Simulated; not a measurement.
# BaSbPt: the cost of one run

Method: DFT PBE, scalar-relativistic, plane waves, PAW.

### Step 1. The system as given

It takes space group P-6m2 (No. 187, hexagonal). Conventional cell: a = 4.568 Å, b = 4.568 Å, c = 4.986 Å, α = 90.00°, β = 90.00°, γ = 120.00°. Ba (site symmetry -6m2) is surrounded by 6 Sb at 3.63 Å and 6 Pt at 3.63 Å. Sb (site symmetry -6m2) has 3 Pt at 2.64 Å as nearest neighbours. Pt (site symmetry -6m2) is surrounded by 3 Sb at 2.64 Å.

Structure file:

```
CELL_PARAMETERS angstrom
4.56800 0.00000 0.00000
-2.28400 3.95600 0.00000
0.00000 0.00000 4.98641
ATOMIC_POSITIONS crystal
Ba 0.00000 0.00000 0.00000
Sb 0.66667 0.33333 0.50000
Pt 0.33333 0.66667 0.50000
```

The structure comes from the Materials Project (structure only).

### Step 2. A distortion that keeps the symmetry

Against the listed cell: strain xx, yy, zz, yz, xz, xy = +4.4, +4.4, +5.9, +0.0, +0.0, +0.0 %.

File input.yaml:

```yaml
crystal:
  lattice:
    - [4.7680759127, 0.0, 0.0]
    - [-2.3840379563, 4.1292748676, 0.0]
    - [0.0, 0.0, 5.2796073716]
  atoms:
    - { symbol: Ba, position: [0.0, 0.0, 0.0] }
    - { symbol: Sb, position: [0.66666667, 0.33333333, 0.5] }
    - { symbol: Pt, position: [0.33333333, 0.66666667, 0.5] }
basis:
  ecutwfc: 420
kpoints:
  mp_grid: { grid: [12, 12, 8] }
hamiltonian:
  xc: pbe
scf:
  occupations: { method: gaussian, width: 0.1 }
output:
  forces: true
  stress: true
  eigenvalues: true
```

**Question.** How long does this run take on 1 thread of an Arm CPU, shared host, and how much memory does it need?

About 26 s, with a peak of 0.46 GiB.
